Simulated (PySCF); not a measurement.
# C₅H₅MnN₅ (+3): ligand-field states

Aim: compute the ligand-field states of C₅H₅MnN₅ (+3).

Computed with PySCF 2.14.0 and routines of our own; the level stands in each step. Atoms count from 0.

## (1) The starting structure

16 atoms, charge 3, states of the metal's open shell are computed; geometry from: model geometry, bond lengths from ionic radii.

## (2) Ligand-field states: state-averaged CASSCF

Job settings and geometry (Å):

```
{"job": {"kind": "lf", "basis": {"metal": "x2c-TZVPall", "ligand": "x2c-SVPall"}, "nevpt": true}, "charge": 3, "metal": "Mn", "open_shell": "d4"}
Mn     0.000000     0.000000     0.000000
N      0.000000     0.000000     2.005000
C      0.000000     0.000000     3.155000
H      0.000000     0.000000     4.235000
N      1.974540     0.000000    -0.348165
C      3.107068     0.000000    -0.547860
H      4.170661     0.000000    -0.735400
N     -1.974540     0.000000    -0.348165
C     -3.107068     0.000000    -0.547860
H     -4.170661     0.000000    -0.735400
N      0.000000     1.974540    -0.348165
C      0.000000     3.107068    -0.547860
H      0.000000     4.170661    -0.735400
N     -0.000000    -1.974540    -0.348165
C     -0.000000    -3.107068    -0.547860
H     -0.000000    -4.170661    -0.735400
```

Level: state-averaged CASSCF of the metal d shell, SC-NEVPT2 on the averaged canonical orbitals, state-interaction spin-orbit coupling.

Launch:

```sh
$ OMP_NUM_THREADS=1 python lf_run.py task.json out
```

The driver reads the jobs from task.json and runs them one after another.

Output:

```text
basis functions 213, electrons 92, active (4e, 5o)
stage 1: DIIS on the effective Fock matrix, level shift 0.30
cycle   1  E = -1619.0647247380  dE = -1.619e+03  max|g| = 7.301e-01
cycle   2  E = -1619.3924591176  dE = -3.277e-01  max|g| = 8.116e-01
cycle   3  E = -1620.2491467572  dE = -8.567e-01  max|g| = 5.523e-01
cycle   4  E = -1620.1151944094  dE =  1.340e-01  max|g| = 6.205e-01
cycle   5  E = -1620.2807012686  dE = -1.655e-01  max|g| = 3.773e-01
cycle   6  E = -1620.4170039093  dE = -1.363e-01  max|g| = 6.031e-02
cycle   7  E = -1620.4286463827  dE = -1.164e-02  max|g| = 4.465e-02
cycle   8  E = -1620.4032073483  dE =  2.544e-02  max|g| = 1.477e-01
cycle   9  E = -1620.1536676273  dE =  2.495e-01  max|g| = 5.439e-01
cycle  10  E = -1619.0203160228  dE =  1.133e+00  max|g| = 1.444e+00
cycle  11  E = -1616.6893777107  dE =  2.331e+00  max|g| = 2.315e+00
cycle  12  E = -1614.6721821227  dE =  2.017e+00  max|g| = 2.919e+00
cycle  13  E = -1613.5122190309  dE =  1.160e+00  max|g| = 2.525e+00
cycle  14  E = -1612.7545805881  dE =  7.576e-01  max|g| = 2.829e+00
cycle  15  E = -1611.9546440345  dE =  7.999e-01  max|g| = 3.524e+00
stage 2: quasi-Newton rotations from the point of smallest gradient
cycle  17  E = -1620.4317705461  dE = -3.124e-03  max|g| = 6.188e-02
cycle  18  E = -1620.4342830806  dE = -2.513e-03  max|g| = 2.934e-03
cycle  19  E = -1620.4343199263  dE = -3.685e-05  max|g| = 2.461e-03
cycle  20  E = -1620.4343254599  dE = -5.534e-06  max|g| = 1.435e-03
cycle  21  E = -1620.4343276937  dE = -2.234e-06  max|g| = 3.401e-04
cycle  22  E = -1620.4343281040  dE = -4.103e-07  max|g| = 2.423e-04
cycle  23  E = -1620.4343282400  dE = -1.360e-07  max|g| = 6.383e-05
cycle  24  E = -1620.4343282490  dE = -9.011e-09  max|g| = 2.889e-05
cycle  25  E = -1620.4343282511  dE = -2.024e-09  max|g| = 9.342e-06
converged average energy = -1620.4343282511

 mult deg   label        CASSCF/cm-1   NEVPT2/cm-1
   5   1   5B1                 0.0           0.0
   5   1   5A1             10459.3       12672.6
   3   1   3A2             18137.8       15138.4
   3   2   3E              18089.2       15171.4
   5   1   5B2             16928.2       21066.8
   5   2   5E              17428.7       21221.2
   3   1   3B1             22429.9       21352.7
   3   2   3E              24469.9       22561.9
   3   1   3A2             24967.2       23047.6
   3   1   3A1             25987.7       24543.9
   1   1   1B2             29349.4       24993.2
   1   2   1E              29260.9       25876.4
   3   1   3B1             28602.7       26137.7
   1   1   1A1             29692.4       27004.1
   1   1   1B1             29922.0       27189.9
   3   1   3B2             30573.1       29878.4
   1   2   1E              34021.7       31353.8
   1   1   1A1             35508.2       31375.0
   3   2   3E              32260.3       32484.4
   3   1   3A1             33504.4       33688.0
   3   2   3E              34088.3       34049.4
   1   1   1B1             36849.7       34725.1
   1   1   1A2             38239.2       35985.9
   3   1   3B1             36692.2       36693.5
   3   2   3E              37804.0       38184.1
   1   1   1A1             40704.6       38450.4
   3   1   3A1             38732.7       38462.3
   1   1   1B2             40632.4       40041.6
   3   1   3A2             37978.9       40202.8
   3   1   3B2             38471.3       40556.2
   1   2   1E              41984.1       41480.9
   3   2   3E              39475.8       41590.1
   1   1   1A1             45840.9       43216.3
   1   1   1B1             45709.4       44431.1
   3   1   3B2             47783.9       45079.8
   3   2   3E              44029.0       45398.7
   3   1   3A2             43946.2       45586.1
   3   1   3A1             46464.0       45790.0
   3   2   3E              47619.8       45897.1
   3   1   3B1             46950.6       46222.5
   3   1   3B2             45586.2       46609.9
   1   2   1E              46879.3       47812.9
   3   1   3A2             46246.9       48449.9
   1   1   1B2             54081.2       50880.2
   1   1   1B2             49529.2       51621.3
   3   2   3E              50143.0       51968.9
   1   1   1A1             52831.3       52205.8
   1   2   1E              55732.8       52714.7
   1   2   1E              54130.1       53227.2
   1   1   1A2             53221.3       54561.0
   1   1   1B1             55129.7       55602.9
   1   1   1A2             58527.4       56837.4
   1   1   1A1             61261.8       57981.0
   1   2   1E              58884.1       58794.0
   1   1   1B1             62562.3       60262.9
   3   1   3A2             65936.7       61740.3
   3   2   3E              66686.4       63757.2
   1   2   1E              65504.0       63947.7
   3   1   3A2             69053.6       64235.1
   3   1   3B1             71849.9       67698.5

spin-orbit levels / cm-1
      0.00  x1  5B1 1.00
      0.03  x1  5B1 1.00
      9.37  x2  5B1 1.00
     12.48  x1  5B1 1.00
  12609.30  x1  5A1 0.97
  12623.46  x2  5A1 0.98
  12663.94  x1  5A1 0.99
  12664.07  x1  5A1 0.99
  14991.64  x1  3E 0.77 3A2 0.21
  15060.44  x1  3E 1.00
  15128.28  x2  3A2 0.54 3E 0.44
  15242.19  x2  3E 0.55 3A2 0.44
  15243.85  x1  3A2 0.77 3E 0.22
  15319.61  x1  3E 0.99
  15334.80  x1  3E 0.99
  20946.17  x1  5B2 0.74 5E 0.25
  20948.30  x2  5B2 0.67 5E 0.31
  20955.50  x1  5E 0.52 5B2 0.45
  20971.07  x1  5B2 0.53 5E 0.45
  21037.87  x2  5E 0.97
  21158.58  x1  5B2 0.55 5E 0.39 3E 0.05
  21180.48  x1  5E 0.50 5B2 0.46 3E 0.04
  21204.46  x2  5E 0.61 5B2 0.22 3B1 0.11
  21256.19  x1  5E 0.96 3E 0.04
  21256.44  x1  3B1 0.49 5E 0.37 5B2 0.11
  21286.74  x2  3B1 0.54 5E 0.45
  21468.11  x1  3B1 0.50 5E 0.33 5B2 0.13
  21506.55  x2  5E 0.56 3B1 0.35 5B2 0.09
  22402.40  x1  3E 0.80 3A2 0.11 5E 0.08
  22517.34  x1  3E 0.95 5E 0.05
```

It took 54 s on 1 thread of Arm Neoverse N1, shared host; peak memory 0.59 GiB.

From this job:

```csv
quantity,value
spin-orbit constant ζ,336 cm⁻¹
```

Powder susceptibility:

```csv
T (K),χT (cm³ K/mol),μ(eff)
2,2.244,4.24
5,2.594,4.55
10,2.826,4.75
20,2.925,4.84
30,2.946,4.85
50,2.959,4.86
75,2.964,4.87
100,2.966,4.87
150,2.969,4.87
200,2.972,4.88
250,2.974,4.88
300,2.975,4.88
```

Orbitals, density, ELF and potential are computed afterwards from the orbital file.

The spin density lies nearest to Mn0 94 %.

## (3) Ligand-field states: state-averaged CASSCF (apical angle at 90°)

Job settings and geometry (Å):

```
{"job": {"kind": "lf", "basis": {"metal": "x2c-TZVPall", "ligand": "x2c-SVPall"}, "nevpt": true, "reuse": true}, "charge": 3, "metal": "Mn", "open_shell": "d4"}
Mn     0.000000     0.000000     0.000000
N      0.000000     0.000000     2.005000
C      0.000000     0.000000     3.155000
H      0.000000     0.000000     4.235000
N      2.005000     0.000000     0.000000
C      3.155000     0.000000     0.000000
H      4.235000     0.000000     0.000000
N     -2.005000     0.000000     0.000000
C     -3.155000     0.000000     0.000000
H     -4.235000     0.000000     0.000000
N      0.000000     2.005000     0.000000
C      0.000000     3.155000     0.000000
H      0.000000     4.235000     0.000000
N     -0.000000    -2.005000     0.000000
C     -0.000000    -3.155000     0.000000
H     -0.000000    -4.235000     0.000000
```

Level: state-averaged CASSCF of the metal d shell, SC-NEVPT2 on the averaged canonical orbitals, state-interaction spin-orbit coupling.

Output:

```text
basis functions 213, electrons 92, active (4e, 5o)
start from the orbitals of the previous structure
stage 1: DIIS on the effective Fock matrix, level shift 0.30
cycle   1  E = -1610.0063900721  dE = -1.610e+03  max|g| = 2.224e+00
cycle   2  E = -1619.4017925549  dE = -9.395e+00  max|g| = 9.033e-01
cycle   3  E = -1620.2311984803  dE = -8.294e-01  max|g| = 3.563e-01
cycle   4  E = -1620.2935578116  dE = -6.236e-02  max|g| = 2.505e-01
cycle   5  E = -1620.3900889693  dE = -9.653e-02  max|g| = 8.506e-02
cycle   6  E = -1620.3751079194  dE =  1.498e-02  max|g| = 1.704e-01
cycle   7  E = -1620.3329537603  dE =  4.215e-02  max|g| = 2.059e-01
cycle   8  E = -1620.2666338966  dE =  6.632e-02  max|g| = 3.001e-01
cycle   9  E = -1620.0842796330  dE =  1.824e-01  max|g| = 4.515e-01
cycle  10  E = -1619.6965146855  dE =  3.878e-01  max|g| = 7.626e-01
cycle  11  E = -1618.9803028619  dE =  7.162e-01  max|g| = 1.218e+00
cycle  12  E = -1618.2439557871  dE =  7.363e-01  max|g| = 1.271e+00
cycle  13  E = -1617.6243690469  dE =  6.196e-01  max|g| = 1.541e+00
cycle  14  E = -1616.9725213341  dE =  6.518e-01  max|g| = 2.113e+00
cycle  15  E = -1615.4086357101  dE =  1.564e+00  max|g| = 2.641e+00
stage 2: quasi-Newton rotations from the point of smallest gradient
cycle  17  E = -1620.4118457769  dE = -2.176e-02  max|g| = 6.863e-02
cycle  18  E = -1620.4185562452  dE = -6.710e-03  max|g| = 1.183e-02
cycle  19  E = -1620.4188630269  dE = -3.068e-04  max|g| = 4.395e-03
cycle  20  E = -1620.4189138315  dE = -5.080e-05  max|g| = 2.434e-03
cycle  21  E = -1620.4189212611  dE = -7.430e-06  max|g| = 1.034e-03
cycle  22  E = -1620.4189237435  dE = -2.482e-06  max|g| = 3.815e-04
cycle  23  E = -1620.4189241660  dE = -4.226e-07  max|g| = 2.413e-04
cycle  24  E = -1620.4189243043  dE = -1.382e-07  max|g| = 1.265e-04
cycle  25  E = -1620.4189243315  dE = -2.726e-08  max|g| = 2.640e-05
cycle  26  E = -1620.4189243339  dE = -2.341e-09  max|g| = 6.398e-06
converged average energy = -1620.4189243339

 mult deg   label        CASSCF/cm-1   NEVPT2/cm-1
   5   1   5B1                 0.0           0.0
   5   1   5A1             10239.9       12139.1
   3   2   3E              16324.6       12697.5
   3   1   3A2             17362.0       13944.4
   3   1   3B1             22471.8       21398.3
   5   1   5B2             17597.9       21809.4
   3   1   3A2             25020.8       23104.7
   1   2   1E              27664.2       23477.4
   5   2   5E              19413.4       23499.9
   3   2   3E              25461.7       23732.6
   1   1   1B2             28715.4       23996.9
   3   1   3A1             26069.2       24640.9
   1   1   1A1             28343.9       24919.9
   3   1   3B1             28706.8       26224.7
   1   1   1B1             29376.8       26265.3
   1   1   1A1             34309.3       29673.5
   3   1   3B2             30674.2       29859.9
   3   2   3E              31449.2       31459.1
   1   2   1E              34917.6       32585.0
   3   1   3A1             33330.6       33185.6
   1   1   1B1             36861.8       34700.3
   3   2   3E              35696.5       35574.8
   1   1   1A2             38284.3       35972.7
   3   1   3B1             36861.7       36473.5
   3   1   3A1             38648.4       38050.8
   3   2   3E              38531.9       38717.2
   1   1   1B2             40629.1       39875.8
   1   2   1E              41351.9       40504.0
   1   1   1A1             42801.7       40734.2
   3   1   3A2             38748.3       40922.9
   3   1   3B2             39059.9       41101.9
   3   2   3E              41286.8       43715.0
   1   1   1A1             46337.5       44238.7
   1   1   1B1             45830.5       44313.0
   3   1   3B2             48414.7       45736.3
   3   1   3A1             47072.2       46558.6
   3   1   3A2             45332.9       46699.0
   3   1   3B2             46496.4       47252.8
   3   2   3E              45901.7       47459.6
   3   2   3E              48790.4       47462.8
   3   1   3B1             49002.4       48829.1
   1   2   1E              48742.9       49987.4
   3   1   3A2             48060.2       50778.0
   1   1   1B2             54408.9       51123.6
   1   2   1E              55507.6       51759.1
   1   1   1B2             50171.2       52387.6
   1   1   1A1             53611.3       53004.1
   3   2   3E              52208.1       54073.0
   1   2   1E              56107.0       55634.0
   1   1   1A2             55400.6       55646.4
   1   1   1B1             56309.5       56967.2
   1   1   1A1             61734.3       57398.6
   1   1   1A2             59995.4       59788.9
   1   2   1E              60632.6       60823.6
   1   1   1B1             63210.9       60849.9
   3   1   3A2             66682.1       62910.7
   3   1   3A2             70015.4       65400.6
   3   2   3E              68113.7       65790.0
   1   2   1E              67240.0       65854.2
   1   1   1B2             68580.7       68698.0

spin-orbit levels / cm-1
      0.00  x1  5B1 1.00
      0.04  x1  5B1 1.00
     10.54  x2  5B1 1.00
     14.04  x1  5B1 1.00
  12019.02  x1  5A1 0.87 3E 0.09 3A2 0.04
  12041.84  x2  5A1 0.90 3E 0.07
  12082.12  x1  5A1 0.91 3E 0.09
  12083.26  x1  5A1 0.92 3E 0.08
  12585.72  x1  3E 1.00
  12608.87  x1  3E 0.90 5A1 0.10
  12758.86  x2  3E 0.92 5A1 0.07
  12910.36  x1  3E 0.91 5A1 0.09
  12922.18  x1  3E 0.91 5A1 0.08
  14006.66  x2  3A2 0.97
  14028.42  x1  3A2 0.96 5A1 0.03
  21386.10  x2  3B1 0.98
  21400.35  x1  3B1 0.98
  21782.90  x1  5B2 0.96
  21788.46  x2  5B2 0.97
  21803.24  x1  5B2 0.99
  21803.59  x1  5B2 0.99
  22784.35  x1  3A2 0.55 5E 0.23 3E 0.21
  22850.46  x2  3A2 0.63 5E 0.23 3E 0.08
  23214.48  x1  5E 0.65 3E 0.34
  23294.47  x2  5E 0.76 3E 0.22
  23298.58  x1  5E 0.41 3E 0.41 1B2 0.17
  23388.83  x1  5E 0.68 3E 0.31
  23437.61  x2  1E 0.61 5E 0.34
  23534.92  x1  5E 0.46 3A2 0.42 3E 0.11
  23603.48  x2  5E 0.39 3A2 0.31 1E 0.26
```

Wall time 45 s (1 thread of Arm Neoverse N1, shared host); peak memory 0.6 GiB.

Key values:

```csv
quantity,value
spin-orbit constant ζ,338 cm⁻¹
```

Powder susceptibility:

```csv
T (K),χT (cm³ K/mol),μ(eff)
2,2.214,4.21
20,2.917,4.83
100,2.968,4.87
300,2.977,4.88
```

## (4) Ligand-field states: state-averaged CASSCF (apical angle at 95°)

Job settings and geometry (Å):

```
{"job": {"kind": "lf", "basis": {"metal": "x2c-TZVPall", "ligand": "x2c-SVPall"}, "nevpt": true, "reuse": true}, "charge": 3, "metal": "Mn", "open_shell": "d4"}
Mn     0.000000     0.000000     0.000000
N      0.000000     0.000000     2.005000
C      0.000000     0.000000     3.155000
H      0.000000     0.000000     4.235000
N      1.997370     0.000000    -0.174747
C      3.142994     0.000000    -0.274976
H      4.218885     0.000000    -0.369105
N     -1.997370     0.000000    -0.174747
C     -3.142994     0.000000    -0.274976
H     -4.218885     0.000000    -0.369105
N      0.000000     1.997370    -0.174747
C      0.000000     3.142994    -0.274976
H      0.000000     4.218885    -0.369105
N     -0.000000    -1.997370    -0.174747
C     -0.000000    -3.142994    -0.274976
H     -0.000000    -4.218885    -0.369105
```

Level: state-averaged CASSCF of the metal d shell, SC-NEVPT2 on the averaged canonical orbitals, state-interaction spin-orbit coupling.

Output:

```text
basis functions 213, electrons 92, active (4e, 5o)
start from the orbitals of the previous structure
stage 1: DIIS on the effective Fock matrix, level shift 0.30
cycle   1  E = -1615.5282753014  dE = -1.616e+03  max|g| = 2.397e+00
cycle   2  E = -1619.8153026354  dE = -4.287e+00  max|g| = 7.799e-01
cycle   3  E = -1620.3125122844  dE = -4.972e-01  max|g| = 2.599e-01
cycle   4  E = -1620.3040237747  dE =  8.489e-03  max|g| = 2.507e-01
cycle   5  E = -1620.4055308296  dE = -1.015e-01  max|g| = 8.938e-02
cycle   6  E = -1620.3967496399  dE =  8.781e-03  max|g| = 9.850e-02
cycle   7  E = -1620.3762379067  dE =  2.051e-02  max|g| = 1.527e-01
cycle   8  E = -1620.3642107196  dE =  1.203e-02  max|g| = 1.705e-01
cycle   9  E = -1620.3518780591  dE =  1.233e-02  max|g| = 1.801e-01
cycle  10  E = -1620.3426934224  dE =  9.185e-03  max|g| = 1.822e-01
cycle  11  E = -1620.3401883256  dE =  2.505e-03  max|g| = 1.900e-01
cycle  12  E = -1620.3389384771  dE =  1.250e-03  max|g| = 1.891e-01
cycle  13  E = -1620.3363152776  dE =  2.623e-03  max|g| = 1.872e-01
cycle  14  E = -1620.2693017747  dE =  6.701e-02  max|g| = 2.802e-01
cycle  15  E = -1619.9146467923  dE =  3.547e-01  max|g| = 6.777e-01
stage 2: quasi-Newton rotations from the point of smallest gradient
cycle  17  E = -1620.4258790189  dE = -2.035e-02  max|g| = 3.913e-02
cycle  18  E = -1620.4282574393  dE = -2.378e-03  max|g| = 4.328e-02
cycle  19  E = -1620.4294019119  dE = -1.144e-03  max|g| = 3.287e-03
cycle  20  E = -1620.4294249119  dE = -2.300e-05  max|g| = 2.131e-03
cycle  21  E = -1620.4294346595  dE = -9.748e-06  max|g| = 5.137e-04
cycle  22  E = -1620.4294353303  dE = -6.708e-07  max|g| = 1.425e-04
cycle  23  E = -1620.4294354263  dE = -9.598e-08  max|g| = 8.135e-05
cycle  24  E = -1620.4294354451  dE = -1.881e-08  max|g| = 4.801e-05
cycle  25  E = -1620.4294354502  dE = -5.112e-09  max|g| = 1.758e-05
cycle  26  E = -1620.4294354515  dE = -1.289e-09  max|g| = 7.058e-06
converged average energy = -1620.4294354515

 mult deg   label        CASSCF/cm-1   NEVPT2/cm-1
   5   1   5B1                 0.0           0.0
   5   1   5A1             10481.9       12548.8
   3   2   3E              17050.8       13738.6
   3   1   3A2             17746.0       14543.1
   3   1   3B1             22472.9       21391.1
   5   1   5B2             17394.6       21575.4
   5   2   5E              18758.2       22733.3
   3   1   3A2             25021.2       23100.8
   3   2   3E              25137.3       23347.7
   1   2   1E              28333.4       24488.3
   1   1   1B2             29044.4       24510.4
   3   1   3A1             26064.1       24614.1
   1   1   1A1             28953.3       25887.6
   3   1   3B1             28697.9       26208.9
   1   1   1B1             29660.8       26743.6
   3   1   3B2             30718.3       29954.3
   1   1   1A1             34765.0       30296.7
   3   2   3E              31863.6       32008.5
   1   2   1E              34637.7       32187.8
   3   1   3A1             33543.8       33584.1
   1   1   1B1             36917.6       34751.9
   3   2   3E              35113.5       34995.2
   1   1   1A2             38313.8       36017.5
   3   1   3B1             36935.8       36743.4
   3   1   3A1             38827.0       38410.2
   3   2   3E              38331.4       38546.9
   1   1   1B2             40735.9       40060.2
   1   1   1A1             42141.9       40104.9
   3   1   3A2             38533.2       40732.3
   1   2   1E              41659.9       40958.5
   3   1   3B2             38900.0       40970.2
   3   2   3E              40707.8       43033.1
   1   1   1A1             46120.2       43717.4
   1   1   1B1             45898.0       44528.0
   3   1   3B2             48280.9       45584.6
   3   1   3A1             46907.0       46324.7
   3   1   3A2             45010.3       46429.4
   3   2   3E              45272.4       46763.3
   3   2   3E              48452.7       46992.0
   3   1   3B2             46246.2       47109.1
   3   1   3B1             48352.8       47983.9
   1   2   1E              48109.6       49204.0
   3   1   3A2             47378.3       49939.1
   1   1   1B2             54333.5       51096.3
   1   1   1B2             50005.2       52164.0
   1   2   1E              55724.4       52732.8
   1   1   1A1             53407.7       52785.1
   3   2   3E              51526.0       53337.6
   1   2   1E              55361.0       54204.4
   1   1   1A2             54764.2       55542.4
   1   1   1B1             56020.2       56605.7
   1   1   1A1             61693.9       57749.7
   1   1   1A2             59427.6       58571.0
   1   2   1E              60087.6       60242.2
   1   1   1B1             63030.5       60671.9
   3   1   3A2             66476.2       62586.4
   3   1   3A2             69730.4       65010.7
   3   2   3E              67694.2       65200.5
   1   2   1E              66725.1       65265.2
   1   1   1B2             68385.4       68589.7

spin-orbit levels / cm-1
      0.00  x1  5B1 1.00
      0.04  x1  5B1 1.00
      9.96  x2  5B1 1.00
     13.28  x1  5B1 1.00
  12462.66  x1  5A1 0.94 3A2 0.03
  12479.47  x2  5A1 0.95
  12522.21  x1  5A1 0.97
  12522.61  x1  5A1 0.97
  13616.18  x1  3E 0.96
  13626.47  x1  3E 1.00
  13771.56  x2  3E 0.97
  13914.92  x1  3E 0.97
  13928.07  x1  3E 0.97
  14599.59  x2  3A2 0.97
  14621.08  x1  3A2 0.96
  21372.94  x2  3B1 0.93 5B2 0.07
  21382.23  x1  3B1 0.90 5B2 0.09
  21550.22  x1  5B2 0.88 3B1 0.09
  21554.39  x2  5B2 0.91 3B1 0.06
  21566.44  x1  5B2 0.99
  21566.83  x1  5B2 0.99
  22376.72  x1  5E 0.60 3E 0.20 3A2 0.19
  22448.46  x2  5E 0.76 3A2 0.18 3E 0.06
  22539.98  x1  5E 0.83 3E 0.16
  22594.58  x2  5E 0.85 3E 0.13
  22707.77  x1  5E 0.86 3E 0.14
  22720.47  x1  5E 0.79 3E 0.17
  22908.81  x2  5E 0.98
  23159.14  x1  3A2 0.46 5E 0.37 3E 0.16
  23190.46  x2  3A2 0.67 5E 0.26 3E 0.05
```

Wall time 46 s (1 thread of Arm Neoverse N1, shared host); peak memory 0.6 GiB.

In short:

```csv
quantity,value
spin-orbit constant ζ,337 cm⁻¹
```

Powder susceptibility:

```csv
T (K),χT (cm³ K/mol),μ(eff)
2,2.228,4.22
20,2.921,4.83
100,2.967,4.87
300,2.977,4.88
```

(Continued in part 2 of 2.)
